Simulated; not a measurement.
# GePd5: a trial structure relaxed, part 2 of 2

Where does GePd5 go from the start given, CaCu5 type (P6/mmm, No. 191)?

DFT PBE, scalar-relativistic, plane waves, PAW.

### 4 Full relaxation

input.yaml reads:

```yaml
crystal:
  lattice:
    - [5.1207816589, 0.0, 0.0]
    - [-2.5603908295, 4.4347270039, 0.0]
    - [0.0, 0.0, 4.6359727687]
  atoms:
    - { symbol: Ge, position: [0.0, 0.0, 0.0] }
    - { symbol: Pd, position: [0.3333333333, 0.6666666667, 0.0] }
    - { symbol: Pd, position: [0.6666666667, 0.3333333333, 0.0] }
    - { symbol: Pd, position: [0.5, 0.0, 0.5] }
    - { symbol: Pd, position: [0.5, 0.5, 0.5] }
    - { symbol: Pd, position: [0.0, 0.5, 0.5] }
basis:
  ecutwfc: 420
kpoints:
  mp_grid: { grid: [12, 12, 8] }
hamiltonian:
  xc: pbe
scf:
  occupations: { method: gaussian, width: 0.1 }
output:
  forces: true
  stress: true
  eigenvalues: true
relax:
  adjacent_minimum: "off"
  f_tol: 0.01
  max_steps: 80
  cell: { stress_tol: 0.05 }
```

Started as:

```
dft run input.yaml --threads 1 --pin off --max-ram 2560MiB --backend cpu --events-out ev --progress --plain --runs-dir out
```

What it wrote, shortened:

```text
Warning: RAYON_NUM_THREADS=1 ignored (pool sized by the plan → 1); use --threads N
[...]
Pseudopotentials: kind: paw
Pseudopotential: Ge, paw, valence charge 14, recommended cutoff 420 eV (normal), Ge.paw
Pseudopotential: Pd, paw, valence charge 18, recommended cutoff 420 eV (normal), Pd.paw
Functional definition: PBE
[...]
Crystal: 6 atoms, lattice volume = 105.280 Å³
Basis set: ecut = 420 eV, 2085 PW (Γ), exchange–correlation on 72×72×64 points (8 copies of the dense FFT grid, shifted against one another)
Bands: 63, of which v1, the nominal top of the filled ones, is band 52 counted from 1 (51 counted from 0)
Symmetry: 24 space group operations
Space group: P6/mmm (ITA 191), of the structure as read, at distance tolerance 4.7e-5 Å
k-points: 95 of 1152
[...]
--- Stress (GPa, compression-positive) ---
        0.011034       0.000000       0.000000
        0.000000       0.011034       0.000000
        0.000000       0.000000      -0.047719
  P = ⅓ Tr σ = -0.0085 GPa (-0.085 kbar)
--- Band table (eV; the first three rows and the last of 95) ---
[...]
--- Relaxed structure (2 steps of the walk, 2 accepted, 1 SCFs on fresh bases) ---
  F+E_penalty+E_count = -39158.27238988 eV   max|allowed force component| = 1.002e-17 eV/Å   (the final SCF, on the basis selected at the relaxed cell)
  cell:  # Å, volume = 105.3680 Å³
    - [5.1264415303075985, 2.8899382173960287e-11, 0.0]
    - [-2.5632207651788272, 4.439628596247505, 0.0]
    - [0.0, 0.0, 4.629626164451724]
  atoms:
    - { symbol: Ge, position: [-5.737333299313894e-36, -3.769824357544318e-36, 0.0] }
    - { symbol: Pd, position: [0.33333333333333337, 0.6666666666666667, 0.0] }
    - { symbol: Pd, position: [0.6666666666666669, 0.3333333333333333, 0.0] }
    - { symbol: Pd, position: [0.5, 4.0389678347315804e-28, 0.5] }
    - { symbol: Pd, position: [0.5000000000000001, 0.5, 0.5] }
    - { symbol: Pd, position: [0.0, 0.5, 0.5] }
```

It took 45 s on 1 thread of Intel Xeon 6975P-C (Granite Rapids), shared host; peak memory 0.72 GiB.

Step by step:

| step | E - E(step 1) (eV/cell) | largest force component (eV/Å) | pressure (GPa) | volume (Å³) |
| --- | --- | --- | --- | --- |
| 1 | 0.0000 | 0.0000 | 0.09 | 105.28 |
| 2 | -0.0002 | 0.0000 | -0.01 | 105.37 |
| 3 | -0.0003 | 0.0000 | -0.01 | 105.37 |

Step 1 is the start. Step 3 repeats the geometry before it on a plane-wave basis chosen anew for that cell, so its energy need not be comparable with the rows above.

|  | before | after | change |
| --- | --- | --- | --- |
| a (Å) | 5.121 | 5.126 | +0.1 % |
| b (Å) | 5.121 | 5.126 | +0.1 % |
| c (Å) | 4.636 | 4.630 | -0.1 % |
| volume (Å³/atom) | 17.55 | 17.56 | +0.1 % |
| shortest distance (Å) | 2.560 | 2.563 | +0.1 % |
| space group (0.01 Å) | P6/mmm | P6/mmm | same |

Forces and stress were held to the start's 24 operations: a distortion of lower symmetry was not tested.

### 5 Results

The summary covers parts 1 to 2. Changes of volume or cell count from the first structure of part 1.

Formation energies count from the elements, computed with the same settings in runs not shown here.

| quantity | value |
| --- | --- |
| cell | a = 5.126 Å, b = 5.126 Å, c = 4.630 Å, α = 90.00°, β = 90.00°, γ = 120.00° |
| space group | P6/mmm (No. 191) |
| volume | 17.56 Å³/atom |
| gap on the mesh | none (metal) |
| formation energy from the elements | +0.164 eV/atom |

**Reading.** The space group stayed P6/mmm, and from the first guess the volume went from 15.53 to 17.56 Å³/atom. The formation energy of +0.16 eV/atom is positive, so the elements lie lower than this structure; another structure of the compound can lie lower.
